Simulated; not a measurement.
# ZrNb2O4: from a guess to a relaxed structure, part 2 of 2

The task: take a trial cell of ZrNb2O4 to zero force and stress.

DFT PBE, scalar-relativistic, plane waves, PAW. The steps go on from the part before.

## 4. Full relaxation

The end of the coarse run is made exact in the group found at a tolerance of 0.06 Å and reduced to its primitive cell.

Contents of input.yaml:

```yaml
crystal:
  lattice:
    - [3.3114577351, 1.9118710148, 3.5454867953]
    - [-3.3114577351, 1.9118710148, 3.5454867953]
    - [0.0, -3.8237420295, 3.5454867953]
  atoms:
    - { symbol: Zr, position: [0.0, 0.0, 0.0], spin: 1.42 }
    - { symbol: Nb, position: [0.323988611, 0.323988611, 0.323988611] }
    - { symbol: Nb, position: [0.676011389, 0.676011389, 0.676011389] }
    - { symbol: O, position: [0.5, 0.5, 0.0] }
    - { symbol: O, position: [0.0, 0.5, 0.5] }
    - { symbol: O, position: [0.5, 0.0, 0.5] }
    - { symbol: O, position: [0.5, 0.5, 0.5] }
basis:
  ecutwfc: 420
kpoints:
  mp_grid: { grid: [6, 6, 6] }
hamiltonian:
  xc: pbe
scf:
  occupations: { method: gaussian, width: 0.1 }
output:
  forces: true
  stress: true
  eigenvalues: true
  populations: true
  write_density: true
  write_potential: true
  elf: true
  volumetric_format: npy
magnetization:
  spin_polarized: true
relax:
  adjacent_minimum: "off"
  f_tol: 0.01
  max_steps: 80
  cell: { stress_tol: 0.05 }
```

On the command line:

```console
dft run input.yaml --threads 1 --pin off --max-ram 2560MiB --backend cpu --events-out ev --progress --plain --runs-dir out
```

Log:

```text
Warning: RAYON_NUM_THREADS=1 ignored (pool sized by the plan → 1); use --threads N
Engine: dft, x86_64-unknown-linux-gnu
Pseudopotentials: kind: paw
Pseudopotential: Zr, paw, valence charge 12, recommended cutoff 420 eV (normal), Zr.paw
Pseudopotential: Nb, paw, valence charge 13, recommended cutoff 420 eV (normal), Nb.paw
Pseudopotential: O, paw, valence charge 6, recommended cutoff 420 eV (normal), O.paw
Functional definition: PBE
  parameter kappa = 0.804
  parameter beta = 0.06672455060314922
  exchange = pbe_x(kappa = kappa, mu = beta*pi^2/3)
  correlation = pbe_c(beta = beta)
Crystal: 7 atoms, lattice volume = 134.681 Å³
Basis set: ecut = 420 eV, 2621 PW (Γ), exchange–correlation on 72×72×72 points (8 copies of the dense FFT grid, shifted against one another)
Bands: 39, of which v1, the nominal top of the filled ones, is band 31 counted from 1 (30 counted from 0)
Symmetry: 12 space group operations
Space group: R-3m (ITA 166), of the structure as read, at distance tolerance 5.1e-5 Å
Magnetic group: BNS 166.97 (UNI 1327), of the structure as read, at distance tolerance 5.1e-5 Å
k-points: 32 of 216
Non-local potential: Zr, projectors of the file, l = 0: 3, l = 1: 2, l = 2: 2, l = 3: 2
Non-local potential: Nb, projectors of the file, l = 0: 3, l = 1: 2, l = 2: 2, l = 3: 1
Non-local potential: O, projectors of the file, l = 0: 2, l = 1: 2, l = 2: 1
PAW form: soft (Blöchl's): semilocal exchange-correlation on the pseudo side does not see the compensation charge
PAW one-centre angular grid: Zr, 590 points (default); XC on 64 Gauss nodes
PAW one-centre angular grid: Nb, 590 points (default); XC on 64 Gauss nodes
PAW one-centre angular grid: O, 110 points (default); XC on 64 Gauss nodes
Initial density: superposition of atomic densities (chi_scale 0.1, normalization cell, long waves kept (reshape's long-wave potential 0.10 eV rms))
Starting moments: Σ|m| = 1.42 μB on 1 of 7 sites
Initial wavefunctions: pseudopotential atomic-orbital guess
Functional: x = pbe(κ = 0.804, μ = 0.2195149727645171), c = pbe(β = 0.06672455060314922)
SCF iter   1: F=—  HF=-15558.981696 eV  |F-HF|=—  |Δ(HF+E_count)|=         —  Δρ=4.51e-2 (↑4.51e-2 ↓3.61e-2)  dr2=2.24e1  dr2_m=7.79e-2  M=2.068 μB ∫|m|=2.068 μB  β_m=0.30  ethr=3.10e-3  ⟨swp⟩=5.9  Hψ=9707  notcnv=0  defer=1
Mixer restart at iter 1: flushing history
preconditioner: auto → Kerker (q_TF=auto, 2.397 Å⁻¹)  [metal: Δε(μ)=0.004 eV  Ē_g=8.431 eV  σ=0.100 eV  W_gap=0.02  n_scr=26 (ndim 8)  ℏωp=19.7 eV  f_vac=0.000  D(μ)=9.39/eV (n_scr^D=94)]
spin=Collinear: Kerker preconditioning applied to the charge; magnetization (m = ρ↑ − ρ↓) channel mixes plain (no charge-response kernel on spin).
SCF iter   2: F=—  HF=-15558.296611 eV  |F-HF|=—  |Δ(HF+E_count)|=   6.85e-1  Δρ=3.23e-2 (↑3.23e-2 ↓2.50e-2)  dr2=1.19e1  dr2_m=5.34e-2  M=2.301 μB ∫|m|=2.301 μB  β_m=0.62  ethr=3.10e-3  ⟨swp⟩=2.8  Hψ=4833  notcnv=0  defer=91
SCF iter   3: F=—  HF=-15556.280312 eV  |F-HF|=—  |Δ(HF+E_count)|=    2.02e0  Δρ=1.37e-2 (↑1.37e-2 ↓1.06e-2)  dr2=7.55e-1  dr2_m=2.51e-2  M=2.476 μB ∫|m|=2.517 μB  β_m=0.63  ethr=3.10e-3  ⟨swp⟩=3.3  Hψ=5552  notcnv=0  defer=91
SCF iter   4: F=—  HF=-15556.790049 eV  |F-HF|=—  |Δ(HF+E_count)|=   5.10e-1  Δρ=6.57e-3 (↑6.57e-3 ↓4.72e-3)  dr2=2.38e-1  dr2_m=7.57e-3  M=2.425 μB ∫|m|=2.454 μB  β_m=0.74  ethr=1.22e-3  ⟨swp⟩=2.9  Hψ=4504  notcnv=0  defer=103
SCF iter   5: F=—  HF=-15556.946374 eV  |F-HF|=—  |Δ(HF+E_count)|=         —  Δρ=3.02e-3 (↑2.90e-3 ↓3.02e-3)  dr2=7.19e-2  dr2_m=1.47e-3  M=2.353 μB ∫|m|=2.366 μB  β_m=0.74  ethr=3.85e-4  ⟨swp⟩=2.7  Hψ=4775  notcnv=0  defer=110
Mixer restart at iter 5: flushing history
SCF iter   6: F=—  HF=-15556.946120 eV  |F-HF|=—  |Δ(HF+E_count)|=   2.54e-4  Δρ=2.84e-3 (↑2.84e-3 ↓1.91e-3)  dr2=3.28e-2  dr2_m=1.72e-3  M=2.285 μB ∫|m|=2.294 μB  β_m=0.73  ethr=1.16e-4  ⟨swp⟩=2.0  Hψ=3834  notcnv=0  defer=114
SCF iter   7: F=—  HF=-15556.948098 eV  |F-HF|=—  |Δ(HF+E_count)|=   1.98e-3  Δρ=1.73e-3 (↑1.73e-3 ↓1.37e-3)  dr2=1.01e-2  dr2_m=7.94e-4  M=2.297 μB ∫|m|=2.304 μB  β_m=0.83  ethr=5.28e-5  ⟨swp⟩=2.0  Hψ=3554  notcnv=0  defer=107
SCF iter   8: F=—  HF=-15556.951301 eV  |F-HF|=—  |Δ(HF+E_count)|=   3.20e-3  Δρ=1.19e-3 (↑1.19e-3 ↓8.00e-4)  dr2=4.60e-3  dr2_m=2.88e-4  M=2.279 μB ∫|m|=2.283 μB  β_m=0.77  ethr=1.63e-5  ⟨swp⟩=2.0  Hψ=3970  notcnv=0  defer=109
SCF iter   9: F=—  HF=-15556.952532 eV  |F-HF|=—  |Δ(HF+E_count)|=   1.23e-3  Δρ=5.32e-4 (↑5.32e-4 ↓2.30e-4)  dr2=7.79e-4  dr2_m=7.74e-5  M=2.269 μB ∫|m|=2.272 μB  β_m=0.89  ethr=7.42e-6  ⟨swp⟩=2.0  Hψ=4004  notcnv=0  defer=109
SCF iter  10: F=—  HF=-15556.952952 eV  |F-HF|=—  |Δ(HF+E_count)|=   4.21e-4  Δρ=5.02e-4 (↑5.02e-4 ↓4.11e-4)  dr2=9.48e-4  dr2_m=3.28e-5  M=2.250 μB ∫|m|=2.253 μB  β_m=0.69  ethr=1.26e-6  ⟨swp⟩=2.1  Hψ=4575  notcnv=0  defer=108
SCF iter  11: F=—  HF=-15556.952834 eV  |F-HF|=—  |Δ(HF+E_count)|=   1.18e-4  Δρ=2.15e-4 (↑2.15e-4 ↓9.13e-5)  dr2=1.24e-4  dr2_m=1.93e-5  M=2.248 μB ∫|m|=2.251 μB  β_m=0.85  ethr=1.26e-6  ⟨swp⟩=2.0  Hψ=3538  notcnv=0  defer=105
SCF iter  12: F=—  HF=-15556.952897 eV  |F-HF|=—  |Δ(HF+E_count)|=   6.21e-5  Δρ=7.35e-5 (↑7.35e-5 ↓3.57e-5)  dr2=1.93e-5  dr2_m=1.42e-6  M=2.246 μB ∫|m|=2.249 μB  β_m=0.92  ethr=2.01e-7  ⟨swp⟩=2.0  Hψ=4187  notcnv=0  defer=105
SCF iter  13: F=—  HF=-15556.952946 eV  |F-HF|=—  |Δ(HF+E_count)|=   4.92e-5  Δρ=3.31e-5 (↑3.31e-5 ↓1.41e-5)  dr2=4.41e-6  dr2_m=3.43e-7  M=2.247 μB ∫|m|=2.249 μB  β_m=0.96  ethr=3.12e-8  ⟨swp⟩=2.0  Hψ=4160  notcnv=0  defer=105
SCF iter  14: F=—  HF=-15556.952946 eV  |F-HF|=—  |Δ(HF+E_count)|=   8.40e-7  Δρ=9.79e-6 (↑9.79e-6 ↓6.84e-6)  dr2=3.12e-7  dr2_m=2.46e-8  M=2.246 μB ∫|m|=2.249 μB  β_m=0.98  ethr=7.12e-9  ⟨swp⟩=2.0  Hψ=2732  notcnv=0  defer=105
SCF iter  15: F=—  HF=-15556.952947 eV  |F-HF|=—  |Δ(HF+E_count)|=   2.09e-7  Δρ=4.45e-6 (↑4.45e-6 ↓1.78e-6)  dr2=4.84e-8  dr2_m=5.40e-9  M=2.246 μB ∫|m|=2.249 μB  β_m=0.99  ethr=5.04e-10  ⟨swp⟩=2.0  Hψ=3948  notcnv=0  defer=105
SCF iter  16: F=-15556.952947 eV  HF=-15556.952947 eV  |F-HF|=3.07e-8  |Δ(HF+E_count)|=   4.15e-8  Δρ=2.89e-6 (↑2.60e-6 ↓2.89e-6)  dr2=4.07e-8  dr2_m=8.45e-10  M=2.246 μB ∫|m|=2.249 μB  ethr=7.81e-11  ⟨swp⟩=10.4  Hψ=16430  notcnv=0
SCF 1 converged in 16 iterations: F = -15556.952947 eV  dr2 = 4.07e-8
relax step   1: F+E_penalty+E_count = -15556.95294672 eV  Δ(F+E_penalty+E_count) = +0.000e0 eV  max|allowed force component| = 2.212e-2 eV/Å  Δτ_max = 0.0000 Å  P = +0.217 GPa  Ω = 134.681 Å³  (16 SCF iters, dr2 threshold 1.00e-7 eV, accepted)
[... 19 lines left out ...]
relax step   2: F+E_penalty+E_count = -15556.95231592 eV  Δ(F+E_penalty+E_count) = +6.308e-4 eV  max|allowed force component| = 1.674e-2 eV/Å  Δτ_max = 0.0044 Å  P = +0.006 GPa  Ω = 135.175 Å³  energy of the carried Pulay correction = -1.097e-3 eV  (10 SCF iters, dr2 threshold 1.60e-7 eV, accepted)
[... 16 lines left out ...]
relax step   3: F+E_penalty+E_count = -15556.95200243 eV  Δ(F+E_penalty+E_count) = +3.135e-4 eV  max|allowed force component| = 1.048e-3 eV/Å  Δτ_max = 0.0024 Å  P = -0.007 GPa  Ω = 135.338 Å³  energy of the carried Pulay correction = -1.460e-3 eV  (10 SCF iters, dr2 threshold 1.75e-8 eV, accepted)
[... 12 lines left out ...]
relax step   4: F+E_penalty+E_count = -15556.95329733 eV  Δ(F+E_penalty+E_count) = -1.295e-3 eV  max|allowed force component| = 9.565e-4 eV/Å  Δτ_max = 0.0000 Å  P = +0.012 GPa  Ω = 135.338 Å³  stress off target by 4.05e-2 GPa  SCF on the basis re-selected at this cell (its energy is not comparable with the rows above)  (8 SCF iters)
basis re-selected at this cell: Δ(F+E_penalty+E_count) = -1.295e-3 eV, ΔP = +0.020 GPa vs the last step (what re-selecting the basis moved, of the pressure what is left beyond the Pulay correction that the steps carried, after the strain that the cell walked since its last selection, with what the two solves' SCF thresholds leave and, on support functions, any second-order correction that the steps lacked; it is no measure of the basis error at this ecutwfc). This SCF's stress stands 4.05e-2 GPa from its target on what of the cell is left free (relax.cell.stress_tol is 5.00e-2 GPa) and its largest allowed force component is 9.56e-4 eV/Å (relax.f_tol is 1.00e-2 eV/Å): within both
SCF converged after 8 iterations
Magnetization: 2.2512 μB (32.1256 up, 29.8744 down)
Absolute magnetization: 2.2542 μB (∫|ρ↑−ρ↓|, with the PAW one-centre terms)
Spin contamination: 0.0781 ħ² per cell (⟨S²⟩ above its minimum at these occupations)
Per-site moments (μB) at R_I (Å): [(1.302571707195229, 1.3669559838431904), (0.03164623884406453, 0.772114984031512), (0.031646238844064596, 0.772114984031512), (0.01757834771147039, 0.7901430867187569), (0.017578347711470453, 0.7901430867187569), (0.017578347711470328, 0.7901430867187569), (0.0037889068980459665, 0.772114984031512)]
Free energy (F): -15556.953297 eV
Harris-Foulkes:  -15556.953297 eV  (|F-HF|=6.18e-11)
Internal energy: -15556.917097 eV  (E = F + TS)
E sigma→0 (E₀):  -15556.935197 eV
Entropy (-TS):   -0.036201 eV (-5.172 meV/atom)
Fermi energy:    8.473191 eV
--- Per-component energies (eV) ---
  E_band       = -660.179016
  E_kinetic    = 1812.918512
  E_local      = -5373.580731  (includes V_loc(G=0)·N_el)
  E_nonlocal   = 510.255880
  E_hartree    = 1905.199862
  E_xc         = -800.464422
  E_vxc        = -983.254884  (∫ρ·V_xc dr)
  E_paw        = -9731.968728  (= ΣΔE_a)
  E_vpaw       = -436.927204  (= ΣTr[D̂ρ^β])
  E_aug_tail   = 0.009851  (compensation charges beyond the density's cutoff)
  E_ewald      = -3879.287321
  E_smearing   = -0.036201  (= −TS)
  E_closure    = -0.000000  (closes the sum)
  Σ components = -15556.953297   (vs F -15556.953297, Δ=0.00e0)
--- Forces (eV/Å), atoms counted from 1 ---
  atom   1  Zr    -0.00000000     0.00000000    -0.00000000
  atom   2  Nb    -0.00000000     0.00000000     0.00095650
  atom   3  Nb    -0.00000000    -0.00000000    -0.00095650
  atom   4  O     -0.00000000     0.00000000    -0.00000000
  atom   5  O      0.00000000     0.00000000    -0.00000000
  atom   6  O     -0.00000000    -0.00000000     0.00000000
  atom   7  O     -0.00000000     0.00000000    -0.00000000
  max |Σ_I F_I| component: 3.76e-18 eV/Å
--- Stress (GPa, compression-positive) ---
       -0.001765       0.000000      -0.000000
        0.000000      -0.001765       0.000000
        0.000000       0.000000       0.040513
  P = ⅓ Tr σ = 0.0123 GPa (0.123 kbar)
--- Band table (eV; the first three rows and the last of 64) ---
  k-point 0 ↑: bands = ["-48.2286", "-48.2192", "-41.8932", "-24.6860", "-24.6860", "-24.5015", "-24.5015", "-24.4235", "-24.2740", "-20.0490", "-20.0490", "-19.7664", "-11.5709", "-10.6845", "-10.6845", "-10.4192", "0.8003", "1.1166", "1.1166", "1.6122", "1.6122", "2.2268", "3.6523", "3.6523", "3.8457", "4.1560", "5.5998", "5.5998", "5.9551", "7.0232", "7.0232", "7.7140", "7.7140", "8.0275", "9.3062", "9.3062", "9.9234", "9.9234", "10.9909"]
[... 3 lines left out ...]
--- Relaxed structure (3 steps of the walk, 3 accepted, 1 SCFs on fresh bases) ---
  F+E_penalty+E_count = -15556.95329733 eV   max|allowed force component| = 9.565e-4 eV/Å   (the final SCF, on the basis selected at the relaxed cell)
  cell:  # Å, volume = 135.3385 Å³
    - [3.313832688104705, 1.9132421945433564, 3.5577018684647816]
    - [-3.313832688104705, 1.9132421945433564, 3.5577018684647816]
    - [7.513912373635214e-34, -3.8264843890365405, 3.557701868491763]
  atoms:
    - { symbol: Zr, position: [-1.9632763511923906e-32, -1.9646740851707732e-32, 3.930343129731977e-32] }
    - { symbol: Nb, position: [0.32462518690607833, 0.32462518690607833, 0.32462518690607833] }
    - { symbol: Nb, position: [0.6753748130939218, 0.6753748130939218, 0.6753748130939218] }
    - { symbol: O, position: [0.5, 0.5, 0.0] }
    - { symbol: O, position: [1.1102230246251565e-16, 0.5000000000000001, 0.5] }
    - { symbol: O, position: [0.5000000000000001, 1.1102230246251565e-16, 0.5] }
    - { symbol: O, position: [0.5, 0.5, 0.5] }
--- Löwdin populations: 7 sites ---
  site symbol       q [e]    m [muB]
     0     Zr     11.7417     1.8540
     1     Nb     11.8541     0.1332
     2     Nb     11.8541     0.1332
     3      O      6.5610     0.0219
     4      O      6.5610     0.0219
     5      O      6.5610     0.0219
     6      O      6.4803     0.0092
  spilling = 0.006242 (of n_electrons = 62.000000)
```

It took 85 s on 1 thread of AMD EPYC 7B13 (Zen 3), shared host; peak memory 0.62 GiB.

Step by step:

```
step  E - E(step 1) (eV/cell)  largest force component (eV/Å)  pressure (GPa)  volume (Å³)
   1                   0.0000                          0.0221            0.22       134.68
   2                   0.0006                          0.0167            0.01       135.17
   3                   0.0009                          0.0010           -0.01       135.34
   4                  -0.0004                          0.0010            0.01       135.34
```

Step 1 is the start. Step 4 repeats the geometry before it on a plane-wave basis chosen anew for that cell, so its energy need not be comparable with the rows above.

Lengths and angles in the start's conventional setting:

|  | before | after | change |
| --- | --- | --- | --- |
| a (Å) | 6.623 | 6.628 | +0.1 % |
| b (Å) | 6.623 | 6.628 | +0.1 % |
| c (Å) | 10.636 | 10.673 | +0.3 % |
| volume (Å³/atom) | 19.24 | 19.33 | +0.5 % |
| shortest distance (Å) | 1.872 | 1.872 | 0.0 % |
| space group (0.01 Å) | R-3m | R-3m | same |

The run keeps the 12 symmetry operations of the start, so it could not have lowered the symmetry.

Site by site:

| atom | moment in the atom's sphere (μB) | Löwdin electrons |
| --- | --- | --- |
| Zr1 | 1.30 | 11.74 |
| Nb2 | 0.03 | 11.85 |
| Nb3 | 0.03 | 11.85 |
| O4 | 0.02 | 6.56 |
| O5 | 0.02 | 6.56 |
| O6 | 0.02 | 6.56 |
| O7 | 0.00 | 6.48 |

The Löwdin counts miss 0.39 of the 62 electrons, which the atomic orbitals do not span, so they are no charges.

Axes a, b and c in the maps are those of this run's conventional cell (a, b, c = 6.628, 6.628, 10.673 Å).

Density in a lattice plane of the grid's cell (edges 6.63 and 6.63 Å, at 0.000 of the third edge), which holds Zr and Nb and O.

Ten even steps from '0' (0.06 e/Å³) to '9' (7.35 e/Å³):
```
542000000147731000000255
310000000123200000000234
000000000011000000000111
000000001221000000000000
000000024552000000000000
000000366762000000000000
000002566641000000000000
122112566311222100000000
774111332114774100000013
983100000138983100000138
731000000147741123311147
100000000122211366521122
000000000000014666520000
000000000000026766300000
000000000000025542000000
000000000000012210000000
011100000000011000000000
343200000000232100000001
555200000013774100000024
354100000037973000000145
```
Columns run along the first of these edges and rows up along the second, over one cell in 24 and 20 even steps from the bottom left corner. Atoms in the plane (fractional): Zr at (0.00, 0.00), Nb at (0.33, 0.67), Nb at (0.67, 0.33), O at (0.50, 0.00), O at (0.00, 0.50), O at (0.50, 0.50).

ELF in the same plane.

Values, 12 rows by 12 columns:
```
0.79 0.56 0.13 0.16 0.60 0.81 0.80 0.60 0.16 0.13 0.56 0.81
0.35 0.13 0.12 0.08 0.19 0.31 0.19 0.08 0.13 0.13 0.34 0.56
0.11 0.16 0.08 0.37 0.75 0.76 0.34 0.08 0.15 0.11 0.13 0.13
0.45 0.60 0.19 0.75 0.23 0.75 0.19 0.60 0.44 0.15 0.13 0.16
0.79 0.81 0.31 0.76 0.75 0.32 0.80 0.80 0.60 0.08 0.08 0.60
0.24 0.80 0.19 0.34 0.19 0.80 0.24 0.80 0.19 0.34 0.19 0.80
0.79 0.60 0.08 0.08 0.60 0.80 0.80 0.32 0.75 0.76 0.31 0.81
0.45 0.16 0.13 0.15 0.44 0.60 0.19 0.75 0.23 0.75 0.19 0.60
0.11 0.13 0.13 0.11 0.15 0.08 0.34 0.76 0.75 0.37 0.08 0.16
0.35 0.56 0.34 0.13 0.13 0.08 0.19 0.31 0.19 0.08 0.12 0.13
0.79 0.81 0.56 0.13 0.16 0.60 0.80 0.81 0.60 0.16 0.13 0.56
0.00 0.79 0.35 0.11 0.45 0.79 0.24 0.79 0.45 0.11 0.35 0.79
```
Columns run along the first of these edges and rows up along the second, over one cell in 12 and 12 even steps from the bottom left corner. Atoms in the plane (fractional): Zr at (0.00, 0.00), Nb at (0.33, 0.67), Nb at (0.67, 0.33), O at (0.50, 0.00), O at (0.00, 0.50), O at (0.50, 0.50).

Both are smooth fields of the valence electrons: close to the nuclei they are not physical.

Spin density (up less down) in a lattice plane of the grid's cell (edges 6.63 and 6.63 Å, at 0.000 of the third edge), which holds Zr and Nb and O.

Values in e/Å³, 12 rows by 12 columns:
```
0.21 0.16 0.05 0.02 0.00 0.00 0.00 0.00 0.02 0.05 0.16 0.22
0.12 0.05 0.02 0.01 0.01 0.01 0.01 0.01 0.02 0.05 0.11 0.16
0.03 0.02 0.01 0.01 0.02 0.02 0.01 0.01 0.02 0.03 0.05 0.05
0.01 0.00 0.01 0.02 0.01 0.02 0.01 0.00 0.01 0.02 0.02 0.02
0.00 0.00 0.01 0.02 0.02 0.01 0.00 0.00 0.00 0.01 0.01 0.00
0.04 0.00 0.01 0.01 0.01 0.00 0.04 0.00 0.01 0.01 0.01 0.00
0.00 0.00 0.01 0.01 0.00 0.00 0.00 0.01 0.02 0.02 0.01 0.00
0.01 0.02 0.02 0.02 0.01 0.00 0.01 0.02 0.01 0.02 0.01 0.00
0.03 0.05 0.05 0.03 0.02 0.01 0.01 0.02 0.02 0.01 0.01 0.02
0.12 0.16 0.11 0.05 0.02 0.01 0.01 0.01 0.01 0.01 0.02 0.05
0.21 0.22 0.16 0.05 0.02 0.00 0.00 0.00 0.00 0.02 0.05 0.16
0.19 0.21 0.12 0.03 0.01 0.00 0.04 0.00 0.01 0.03 0.12 0.21
```
Columns run along the first of these edges and rows up along the second, over one cell in 12 and 12 even steps from the bottom left corner. Atoms in the plane (fractional): Zr at (0.00, 0.00), Nb at (0.33, 0.67), Nb at (0.67, 0.33), O at (0.50, 0.00), O at (0.00, 0.50), O at (0.50, 0.50).

The highest ELF values outside the cores: 0.83 beside O, off the lines to its neighbours, 0.6 Å from O; 0.83 in the shell around O, 0.6 Å from O; 0.58 between the atoms, 1.7 Å from Zr.

## 5. Outcome

This closing draws on all 2 parts. Changes of volume or cell count from the first structure of part 1.

```
                                                              quantity                                                                        value
                                symmetry at the end (tolerance 0.05 Å)                                                   space group R-3m (No. 166)
                                                     conventional cell  a = 6.628 Å, b = 6.628 Å, c = 10.673 Å, α = 90.00°, β = 90.00°, γ = 120.00°
                                                                volume                                                                19.33 Å³/atom
energy over the elements (uncorrected; H, N, O, F and Cl as molecules)                                                                -1.24 eV/atom
                                                       gap on the mesh                                                                 none (metal)
                                                          total moment                                                                 2.25 μB/cell
```

In words: The space group R-3m (No. 166) is kept, and the volume per atom grows by 44.2 % from the first guess. A negative formation energy is needed for stability but isn't enough; other structures and compounds were not set against it here. No finished test with a distortion of lower symmetry is shown, so the end may be a saddle point. Other magnetic orders were not searched.
